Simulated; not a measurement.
**Sm2Si: one candidate of a structure search**

Aim: relax a trial structure of Sm2Si and see where it ends.

Program: an electronic-structure code. Level of theory: DFT PBE, scalar-relativistic, plane waves, PAW; 4f electrons in the core of a trivalent norm-conserving potential. These are calculated values, not measurements.

**1. Starting point**

It takes space group P4/mmm (No. 123, tetragonal). The conventional cell has a = 4.611 Å, b = 4.611 Å, c = 3.038 Å, α = 90.00°, β = 90.00°, γ = 90.00°. Around Sm (site symmetry mmm) lie 4 Si at 2.76 Å and 2 Sm at 3.04 Å. Si (site symmetry 4/mmm) has 8 Sm at 2.76 Å in its first shell of neighbours.

Coordinates:

```cif
data_structure
_symmetry_space_group_name_H-M 'P 1'
_symmetry_Int_Tables_number 1
_cell_length_a 4.6115
_cell_length_b 4.6115
_cell_length_c 3.0378
_cell_angle_alpha 90.000
_cell_angle_beta 90.000
_cell_angle_gamma 90.000
_cell_volume 64.60
loop_
_atom_site_label
_atom_site_type_symbol
_atom_site_fract_x
_atom_site_fract_y
_atom_site_fract_z
_atom_site_occupancy
Sm1 Sm 0.00000 0.50000 0.50000 1
Sm2 Sm 0.50000 0.00000 0.50000 1
Si1 Si 0.00000 0.00000 0.00000 1
```

A structure generator made this guess: species swapped into a database cell of Hg2Rh (P4/mmm, No. 123), with Sm on the Hg sites and Si on the Rh sites. Its size is a rough estimate.

**2. The guess as it stands, on a coarse mesh**

Input file input.yaml:

```yaml
crystal:
  lattice:
    - [4.61147577, 0.0, 0.0]
    - [0.0, 4.61147577, 0.0]
    - [0.0, 0.0, 3.03783863]
  atoms:
    - { symbol: Sm, position: [0.0, 0.5, 0.5] }
    - { symbol: Sm, position: [0.5, 0.0, 0.5] }
    - { symbol: Si, position: [0.0, 0.0, 0.0] }
basis:
  ecutwfc: 690
kpoints:
  mp_grid: { grid: [4, 4, 6] }
hamiltonian:
  xc: pbe
  pseudopotentials:
    kind: paw
    paw: { Sm: "pseudopotentials/pbe/nc/lanthanide_3plus/Sm.nc.paw" }
scf:
  occupations: { method: gaussian, width: 0.1 }
  lower_state_search: "off"
output:
  forces: true
  stress: true
  eigenvalues: true
```

Command:

```console
> dft run input.yaml --threads 1 --pin off --max-ram 2560MiB --backend cpu --events-out ev --progress --plain --runs-dir out
```

Output, shortened:

```text
[...]
SCF converged after 7 iterations
Free energy (F): -2815.566971 eV
[...]
E sigma→0 (E₀):  -2815.559659 eV
Entropy (-TS):   -0.014624 eV (-4.875 meV/atom)
Fermi energy:    13.433175 eV
[...]
--- Forces (eV/Å), atoms counted from 1 ---
  atom   1  Sm     0.00000000     0.00000000     0.00000000
  atom   2  Sm    -0.00000000     0.00000000     0.00000000
  atom   3  Si    -0.00000000     0.00000000     0.00000000
[...]
--- Stress (GPa, compression-positive) ---
       24.349869       0.000000       0.000000
        0.000000      24.349869       0.000000
        0.000000       0.000000      31.107406
  P = ⅓ Tr σ = 26.6024 GPa (266.024 kbar)
--- Band table (eV; the first three rows and the last of 24) ---
  k-point 0: bands = ["-27.1248", "-26.8864", "-7.2444", "-7.2444", "-6.0861", "-6.0861", "-5.6578", "-5.4135", "3.8993", "10.4511", "11.9385", "12.1352", "13.1102", "13.7357", "13.7357", "17.1286", "17.1286"]
[...]
```

Run time: 3.3 s. Hardware: 1 thread of Arm Neoverse V1, shared host; peak memory 0.31 GiB.

Read-out: pressure 26.6 GPa, largest force 0.00 eV/Å, gap on this mesh none (metal). A cheap, loose relaxation comes first.

**3. Rough relaxation on the coarse mesh**

input.yaml: that of step 2 with these lines changed.

```diff
@@ -25 +25,6 @@
   eigenvalues: true
+relax:
+  adjacent_minimum: "off"
+  f_tol: 0.04
+  max_steps: 70
+  cell: { stress_tol: 0.4 }
```

Command:

```console
> dft run input.yaml --threads 1 --pin off --max-ram 2560MiB --backend cpu --events-out ev --progress --plain --runs-dir out
```

Output:

```text
Warning: RAYON_NUM_THREADS=1 ignored (pool sized by the plan → 1); use --threads N
Sm: read from a norm-conserving record beside PAW files; such a site has no one-centre terms, and under a hybrid no exact exchange with its core (scaled_semilocal), whatever hamiltonian.pseudopotentials.frozen_core_exchange says
Engine: dft, aarch64-unknown-linux-gnu
Pseudopotentials: kind: paw
Pseudopotential: Sm, nc, valence charge 11, recommended cutoff 680.284656 eV (normal), <dir>
Pseudopotential: Si, paw, valence charge 4, recommended cutoff 420 eV (normal), Si.paw
Functional definition: PBE
  parameter kappa = 0.804
  parameter beta = 0.06672455060314922
  exchange = pbe_x(kappa = kappa, mu = beta*pi^2/3)
  correlation = pbe_c(beta = beta)
Crystal: 3 atoms, lattice volume = 64.602 Å³
Basis set: ecut = 690 eV, 2625 PW (Γ), exchange–correlation on 80×80×54 points (8 copies of the dense FFT grid, shifted against one another)
Bands: 17, of which v1, the nominal top of the filled ones, is band 13 counted from 1 (12 counted from 0)
Symmetry: 16 space group operations
Space group: P4/mmm (ITA 123), of the structure as read, at distance tolerance 4.0e-5 Å
k-points: 24 of 96
Non-local potential: Sm, projectors of the file, l = 0: 2, l = 1: 2, l = 2: 2, l = 3: 1
Non-local potential: Si, projectors of the file, l = 0: 2, l = 1: 2, l = 2: 2
PAW form: soft (Blöchl's): semilocal exchange-correlation on the pseudo side does not see the compensation charge
PAW one-centre angular grid: Si, 110 points (default); XC on 64 Gauss nodes
Initial density: superposition of atomic densities (chi_scale 0.1, normalization cell, long waves kept (reshape's long-wave potential 0.00 eV rms))
Initial wavefunctions: pseudopotential atomic-orbital guess
Functional: x = pbe(κ = 0.804, μ = 0.2195149727645171), c = pbe(β = 0.06672455060314922)
SCF iter   1: F=—  HF=-2815.919797 eV  |F-HF|=—  |Δ(HF+E_count)|=         —  Δρ=2.69e-2  dr2=1.32e0  ethr=3.10e-3  ⟨swp⟩=6.2  Hψ=2305  notcnv=0
preconditioner: auto → Kerker (q_TF=auto, 2.344 Å⁻¹)  [metal: Δε(μ)=0.032 eV  Ē_g=14.163 eV  σ=0.100 eV  W_gap=0.18  n_scr=10 (ndim 8)  ℏωp=21.7 eV  f_vac=0.000  D(μ)=4.72/eV (n_scr^D=46)]
SCF iter   2: F=—  HF=-2815.683203 eV  |F-HF|=—  |Δ(HF+E_count)|=   2.37e-1  Δρ=1.58e-2  dr2=4.40e-1  ethr=3.10e-3  ⟨swp⟩=1.3  Hψ=623  notcnv=0
SCF iter   3: F=—  HF=-2815.570863 eV  |F-HF|=—  |Δ(HF+E_count)|=   1.12e-1  Δρ=3.20e-3  dr2=1.56e-2  ethr=1.69e-3  ⟨swp⟩=2.6  Hψ=673  notcnv=0  defer=1
SCF iter   4: F=—  HF=-2815.566980 eV  |F-HF|=—  |Δ(HF+E_count)|=   3.88e-3  Δρ=6.18e-4  dr2=2.18e-4  ethr=6.00e-5  ⟨swp⟩=2.2  Hψ=816  notcnv=0  defer=1
SCF iter   5: F=—  HF=-2815.566982 eV  |F-HF|=—  |Δ(HF+E_count)|=   1.51e-6  Δρ=1.72e-4  dr2=3.31e-5  ethr=8.37e-7  ⟨swp⟩=3.0  Hψ=797  notcnv=0  defer=1
SCF iter   6: F=—  HF=-2815.566971 eV  |F-HF|=—  |Δ(HF+E_count)|=   1.07e-5  Δρ=4.12e-5  dr2=8.01e-7  ethr=1.27e-7  ⟨swp⟩=2.4  Hψ=644  notcnv=0  defer=1
SCF iter   7: F=-2815.566971 eV  HF=-2815.566971 eV  |F-HF|=6.06e-9  |Δ(HF+E_count)|=   7.51e-8  Δρ=7.29e-6  dr2=4.02e-8  ethr=3.85e-10  ⟨swp⟩=8.7  Hψ=2493  notcnv=0
SCF 1 converged in 7 iterations: F = -2815.566971 eV  dr2 = 4.02e-8
relax step   1: F+E_penalty+E_count = -2815.56697140 eV  Δ(F+E_penalty+E_count) = +0.000e0 eV  max|allowed force component| = 1.466e-29 eV/Å  Δτ_max = 0.0000 Å  P = +26.602 GPa  Ω = 64.602 Å³  (7 SCF iters, dr2 threshold 1.00e-7 eV, accepted)
Crystal: 3 atoms, lattice volume = 73.000 Å³
Basis set: ecut = 690 eV, 2961 PW (Γ), exchange–correlation on 80×80×54 points (8 copies of the dense FFT grid, shifted against one another)
Initial density: handed on by an earlier stage of this run
Initial wavefunctions: those handed on with the density
iter 1 solved again at ethr=1.99e-4 eV; its pass at ethr=3.10e-3 eV (dr2=5.17e-2 eV) is discarded
SCF iter   1: F=—  HF=-2816.590675 eV  |F-HF|=—  |Δ(HF+E_count)|=         —  Δρ=5.35e-3  dr2=5.27e-2  ethr=1.99e-4  ⟨swp⟩=1.8  Hψ=3250  notcnv=0
preconditioner: auto → Kerker (q_TF=auto, 2.297 Å⁻¹)  [metal: Δε(μ)=0.069 eV  Ē_g=4.474 eV  σ=0.100 eV  W_gap=0.36  n_scr=10 (ndim 8)  ℏωp=13.7 eV  f_vac=0.000  D(μ)=2.99/eV (n_scr^D=30)]
SCF iter   2: F=—  HF=-2816.581516 eV  |F-HF|=—  |Δ(HF+E_count)|=   9.16e-3  Δρ=3.26e-3  dr2=2.10e-2  ethr=1.99e-4  ⟨swp⟩=1.2  Hψ=417  notcnv=0
SCF iter   3: F=—  HF=-2816.575876 eV  |F-HF|=—  |Δ(HF+E_count)|=   5.64e-3  Δρ=7.11e-4  dr2=9.80e-4  ethr=8.08e-5  ⟨swp⟩=2.3  Hψ=630  notcnv=0
SCF iter   4: F=—  HF=-2816.575631 eV  |F-HF|=—  |Δ(HF+E_count)|=   2.44e-4  Δρ=1.57e-4  dr2=2.33e-5  ethr=3.77e-6  ⟨swp⟩=2.2  Hψ=669  notcnv=0
SCF iter   5: F=—  HF=-2816.575623 eV  |F-HF|=—  |Δ(HF+E_count)|=   8.52e-6  Δρ=3.91e-5  dr2=2.02e-6  ethr=8.94e-8  ⟨swp⟩=3.0  Hψ=806  notcnv=0
SCF iter   6: F=-2816.575623 eV  HF=-2816.575623 eV  |F-HF|=6.13e-9  |Δ(HF+E_count)|=   7.67e-8  Δρ=1.06e-5  dr2=1.13e-7  ethr=1.15e-9  ⟨swp⟩=8.7  Hψ=2497  notcnv=0
SCF 2 converged in 6 iterations: F = -2816.575623 eV  dr2 = 1.13e-7
relax step   2: F+E_penalty+E_count = -2816.57562281 eV  Δ(F+E_penalty+E_count) = -1.009e0 eV  max|allowed force component| = 1.492e-29 eV/Å  Δτ_max = 0.0000 Å  P = +12.417 GPa  Ω = 73.000 Å³  energy of the carried Pulay correction = -1.709e-4 eV  (6 SCF iters, dr2 threshold 3.00e-7 eV, accepted)
Crystal: 3 atoms, lattice volume = 80.478 Å³
Basis set: ecut = 690 eV, 3331 PW (Γ), exchange–correlation on 80×80×54 points (8 copies of the dense FFT grid, shifted against one another)
iter 1 solved again at ethr=2.04e-4 eV; its pass at ethr=3.10e-3 eV (dr2=5.30e-2 eV) is discarded
SCF iter   1: F=—  HF=-2816.986159 eV  |F-HF|=—  |Δ(HF+E_count)|=         —  Δρ=4.75e-3  dr2=5.36e-2  ethr=2.04e-4  ⟨swp⟩=1.3  Hψ=3163  notcnv=0
preconditioner: auto → Kerker (q_TF=auto, 2.260 Å⁻¹)  [metal: Δε(μ)=0.064 eV  Ē_g=4.258 eV  σ=0.100 eV  W_gap=0.32  n_scr=10 (ndim 8)  ℏωp=13.1 eV  f_vac=0.000  D(μ)=3.54/eV (n_scr^D=30)]
SCF iter   2: F=—  HF=-2816.977832 eV  |F-HF|=—  |Δ(HF+E_count)|=   8.33e-3  Δρ=2.93e-3  dr2=2.14e-2  ethr=2.04e-4  ⟨swp⟩=1.3  Hψ=421  notcnv=0
SCF iter   3: F=—  HF=-2816.972513 eV  |F-HF|=—  |Δ(HF+E_count)|=   5.32e-3  Δρ=5.29e-4  dr2=3.77e-4  ethr=8.22e-5  ⟨swp⟩=2.1  Hψ=581  notcnv=0
SCF iter   4: F=—  HF=-2816.972457 eV  |F-HF|=—  |Δ(HF+E_count)|=   5.62e-5  Δρ=1.47e-4  dr2=5.36e-5  ethr=1.45e-6  ⟨swp⟩=2.2  Hψ=629  notcnv=0
SCF iter   5: F=—  HF=-2816.972450 eV  |F-HF|=—  |Δ(HF+E_count)|=   6.60e-6  Δρ=5.56e-5  dr2=6.02e-6  ethr=2.06e-7  ⟨swp⟩=2.2  Hψ=575  notcnv=0
SCF iter   6: F=-2816.972450 eV  HF=-2816.972450 eV  |F-HF|=1.96e-8  |Δ(HF+E_count)|=   6.44e-7  Δρ=1.17e-5  dr2=1.69e-7  ethr=1.15e-9  ⟨swp⟩=6.0  Hψ=2428  notcnv=0
SCF 3 converged in 6 iterations: F = -2816.972450 eV  dr2 = 1.69e-7
relax step   3: F+E_penalty+E_count = -2816.97244952 eV  Δ(F+E_penalty+E_count) = -3.968e-1 eV  max|allowed force component| = 1.074e-28 eV/Å  Δτ_max = 0.0000 Å  P = +4.231 GPa  Ω = 80.478 Å³  energy of the carried Pulay correction = -3.065e-4 eV  (6 SCF iters, dr2 threshold 3.00e-7 eV, accepted)
[... 10 lines left out ...]
relax step   4: F+E_penalty+E_count = -2817.07350684 eV  Δ(F+E_penalty+E_count) = -1.011e-1 eV  max|allowed force component| = 1.683e-29 eV/Å  Δτ_max = 0.0000 Å  P = +0.693 GPa  Ω = 84.987 Å³  energy of the carried Pulay correction = -3.818e-4 eV  (5 SCF iters, dr2 threshold 3.00e-7 eV, accepted)
[... 11 lines left out ...]
relax step   5: F+E_penalty+E_count = -2817.10500500 eV  Δ(F+E_penalty+E_count) = -3.150e-2 eV  max|allowed force component| = 1.630e-29 eV/Å  Δτ_max = 0.0000 Å  P = +0.579 GPa  Ω = 85.025 Å³  energy of the carried Pulay correction = -3.822e-4 eV  (6 SCF iters, dr2 threshold 3.00e-7 eV, accepted)
[... 10 lines left out ...]
relax step   6: F+E_penalty+E_count = -2817.10727108 eV  Δ(F+E_penalty+E_count) = -2.266e-3 eV  max|allowed force component| = 2.235e-30 eV/Å  Δτ_max = 0.0000 Å  P = -0.233 GPa  Ω = 86.026 Å³  energy of the carried Pulay correction = -3.983e-4 eV  (5 SCF iters, dr2 threshold 3.00e-7 eV, accepted)
[... 10 lines left out ...]
relax step   7: F+E_penalty+E_count = -2817.15214146 eV  Δ(F+E_penalty+E_count) = -4.487e-2 eV  max|allowed force component| = 2.038e-30 eV/Å  Δτ_max = 0.0000 Å  P = +0.495 GPa  Ω = 86.026 Å³  stress off target by 1.29e0 GPa  SCF on the basis re-selected at this cell (its energy is not comparable with the rows above)  (5 SCF iters)
[... 11 lines left out ...]
relax step   8: F+E_penalty+E_count = -2817.15254026 eV  Δ(F+E_penalty+E_count) = -3.988e-4 eV  max|allowed force component| = 2.038e-30 eV/Å  Δτ_max = 0.0000 Å  P = +0.200 GPa  Ω = 86.415 Å³  energy of the carried Pulay correction = -4.781e-6 eV  (5 SCF iters, dr2 threshold 3.00e-7 eV, accepted)
[... 9 lines left out ...]
relax step   9: F+E_penalty+E_count = -2817.15855906 eV  Δ(F+E_penalty+E_count) = -6.019e-3 eV  max|allowed force component| = 2.169e-30 eV/Å  Δτ_max = 0.0000 Å  P = +0.022 GPa  Ω = 86.748 Å³  energy of the carried Pulay correction = -9.873e-6 eV  (5 SCF iters, dr2 threshold 3.00e-7 eV, accepted)
Basis set: ecut = 690 eV, 3533 PW (Γ), exchange–correlation on 90×90×72 points (8 copies of the dense FFT grid, shifted against one another)
iter 1 solved again at ethr=3.87e-8 eV; its pass at ethr=3.10e-3 eV (dr2=1.01e-5 eV) is discarded
SCF iter   1: F=—  HF=-2817.158588 eV  |F-HF|=—  |Δ(HF+E_count)|=         —  Δρ=1.29e-5  dr2=1.12e-7  ethr=3.87e-8  ⟨swp⟩=5.0  Hψ=3760  notcnv=0
preconditioner: auto → Kerker (q_TF=auto, 2.232 Å⁻¹)  [metal: Δε(μ)=0.011 eV  Ē_g=4.136 eV  σ=0.100 eV  W_gap=0.06  n_scr=18 (ndim 8)  ℏωp=12.6 eV  f_vac=0.000  D(μ)=4.26/eV (n_scr^D=38)]
SCF iter   2: F=—  HF=-2817.158580 eV  |F-HF|=—  |Δ(HF+E_count)|=   7.66e-6  Δρ=8.09e-6  dr2=5.68e-8  ethr=4.31e-10  ⟨swp⟩=2.4  Hψ=695  notcnv=0
SCF iter   3: F=—  HF=-2817.158581 eV  |F-HF|=—  |Δ(HF+E_count)|=   3.01e-8  Δρ=1.64e-6  dr2=2.12e-9  ethr=2.18e-10  ⟨swp⟩=2.4  Hψ=578  notcnv=0
SCF iter   4: F=-2817.158581 eV  HF=-2817.158581 eV  |F-HF|=7.96e-11  |Δ(HF+E_count)|=   1.00e-9  Δρ=3.56e-7  dr2=2.52e-10  ethr=7.38e-12  ⟨swp⟩=6.8  Hψ=2032  notcnv=0
SCF 10 converged in 4 iterations: F = -2817.158581 eV  dr2 = 2.52e-10
relax step  10: F+E_penalty+E_count = -2817.15858052 eV  Δ(F+E_penalty+E_count) = -2.146e-5 eV  max|allowed force component| = 2.169e-30 eV/Å  Δτ_max = 0.0000 Å  P = +0.023 GPa  Ω = 86.748 Å³  stress off target by 1.43e-1 GPa  SCF on the basis re-selected at this cell (its energy is not comparable with the rows above)  (4 SCF iters)
basis re-selected at this cell: Δ(F+E_penalty+E_count) = -2.146e-5 eV, ΔP = +0.001 GPa vs the last step (what re-selecting the basis moved, of the pressure what is left beyond the Pulay correction that the steps carried, after the strain that the cell walked since its last selection, with what the two solves' SCF thresholds leave and, on support functions, any second-order correction that the steps lacked; it is no measure of the basis error at this ecutwfc). The dense FFT grid was sized anew with the basis: this SCF ran on 45×45×36 points, the steps before it on 45×45×32, so part of this shift can come from that change (see relax.cell in the input reference). This SCF's stress stands 1.43e-1 GPa from its target on what of the cell is left free (relax.cell.stress_tol is 4.00e-1 GPa) and its largest allowed force component is 2.17e-30 eV/Å (relax.f_tol is 4.00e-2 eV/Å): within both
SCF converged after 4 iterations
Free energy (F): -2817.158581 eV
Harris-Foulkes:  -2817.158581 eV  (|F-HF|=7.96e-11)
Internal energy: -2817.137282 eV  (E = F + TS)
E sigma→0 (E₀):  -2817.147931 eV
Entropy (-TS):   -0.021298 eV (-7.099 meV/atom)
Fermi energy:    9.553276 eV
--- Per-component energies (eV) ---
  E_band       = -188.917439
  E_kinetic    = 559.071980
  E_local      = -1054.687320  (includes V_loc(G=0)·N_el)
  E_nonlocal   = 91.771132
  E_hartree    = 318.866796
  E_xc         = -598.518214
  E_vxc        = -420.480518  (∫ρ·V_xc dr)
  E_paw        = -512.636305  (= ΣΔE_a)
  E_vpaw       = -2.326546  (= ΣTr[D̂ρ^β])
  E_aug_tail   = 0.000001  (compensation charges beyond the density's cutoff)
  E_ewald      = -1621.005352
  E_smearing   = -0.021298  (= −TS)
  E_closure    = -0.000000  (closes the sum)
  Σ components = -2817.158581   (vs F -2817.158581, Δ=0.00e0)
--- Forces (eV/Å), atoms counted from 1 ---
  atom   1  Sm     0.00000000     0.00000000     0.00000000
  atom   2  Sm     0.00000000     0.00000000     0.00000000
  atom   3  Si     0.00000000    -0.00000000     0.00000000
  max |Σ_I F_I| component: 2.96e-30 eV/Å
--- Stress (GPa, compression-positive) ---
       -0.036751       0.000000       0.000000
        0.000000      -0.036751       0.000000
        0.000000       0.000000       0.143331
  P = ⅓ Tr σ = 0.0233 GPa (0.233 kbar)
--- Band table (eV; the first three rows and the last of 24) ---
  k-point 0: bands = ["-31.6001", "-31.4667", "-11.3632", "-11.3632", "-10.8537", "-10.6724", "-10.6350", "-10.6350", "1.3678", "7.1864", "8.7015", "8.7988", "9.4556", "9.4556", "9.7529", "11.3396", "11.3628"]
  k-point 1: bands = ["-31.5947", "-31.4618", "-11.3501", "-11.3501", "-10.9601", "-10.7570", "-10.6267", "-10.6267", "1.7184", "7.4253", "8.2011", "8.4664", "8.4664", "8.9287", "10.4992", "10.9387", "12.5466"]
  k-point 2: bands = ["-31.5839", "-31.4520", "-11.3237", "-11.3237", "-11.1643", "-10.9215", "-10.6101", "-10.6101", "2.6426", "6.4965", "7.4205", "7.4205", "8.0310", "9.2197", "11.6692", "12.3763", "12.3763"]
  k-point 23: bands = ["-31.5118", "-31.5118", "-11.4455", "-11.4250", "-11.1195", "-11.1195", "-10.5709", "-10.4773", "2.3815", "7.9793", "8.3457", "9.1511", "9.1511", "9.1948", "9.1948", "12.2026", "12.2667"]
--- Relaxed structure (8 steps of the walk, 8 accepted, 2 SCFs on fresh bases) ---
  F+E_penalty+E_count = -2817.15858052 eV   max|allowed force component| = 2.169e-30 eV/Å   (the final SCF, on the basis selected at the relaxed cell)
  cell:  # Å, volume = 86.7475 Å³
    - [4.812326254381955, 4.0948433371015385e-33, 0.0]
    - [3.20947180475526e-33, 4.812326254381955, 0.0]
    - [0.0, 0.0, 3.7458205521716255]
  atoms:
    - { symbol: Sm, position: [-7.667582317739109e-36, 0.5, 0.5] }
    - { symbol: Sm, position: [0.5, 1.760553032175925e-36, 0.5] }
    - { symbol: Si, position: [4.119286245168358e-36, -1.7673505342306488e-37, 0.0] }
```

It took 42 s on 1 thread of Arm Neoverse V1, shared host; peak memory 0.34 GiB.

Step by step:

```csv
step,E - E(step 1) (eV/cell),largest force component (eV/Å),pressure (GPa),volume (Å³)
1,0.0000,0.0000,26.60,64.60
2,-1.0087,0.0000,12.42,73.00
3,-1.4055,0.0000,4.23,80.48
4,-1.5065,0.0000,0.69,84.99
5,-1.5380,0.0000,0.58,85.03
6,-1.5403,0.0000,-0.23,86.03
7,-1.5852,0.0000,0.50,86.03
8,-1.5856,0.0000,0.20,86.42
9,-1.5916,0.0000,0.02,86.75
10,-1.5916,0.0000,0.02,86.75
```

Step 1 is the start. Steps 7, 10 each repeat the geometry before them on a plane-wave basis chosen anew, so the energy can jump there without any move.

|  | before | after | change |
| --- | --- | --- | --- |
| a (Å) | 4.611 | 4.812 | +4.4 % |
| b (Å) | 4.611 | 4.812 | +4.4 % |
| c (Å) | 3.038 | 3.746 | +23.3 % |
| volume (Å³/atom) | 21.53 | 28.92 | +34.3 % |
| shortest distance (Å) | 2.761 | 3.049 | +10.4 % |
| space group (0.01 Å) | P4/mmm | P4/mmm | same |

Forces and stress were held to the start's 16 operations: a distortion of lower symmetry was not tested.

(Continued in part 2 of 2.)
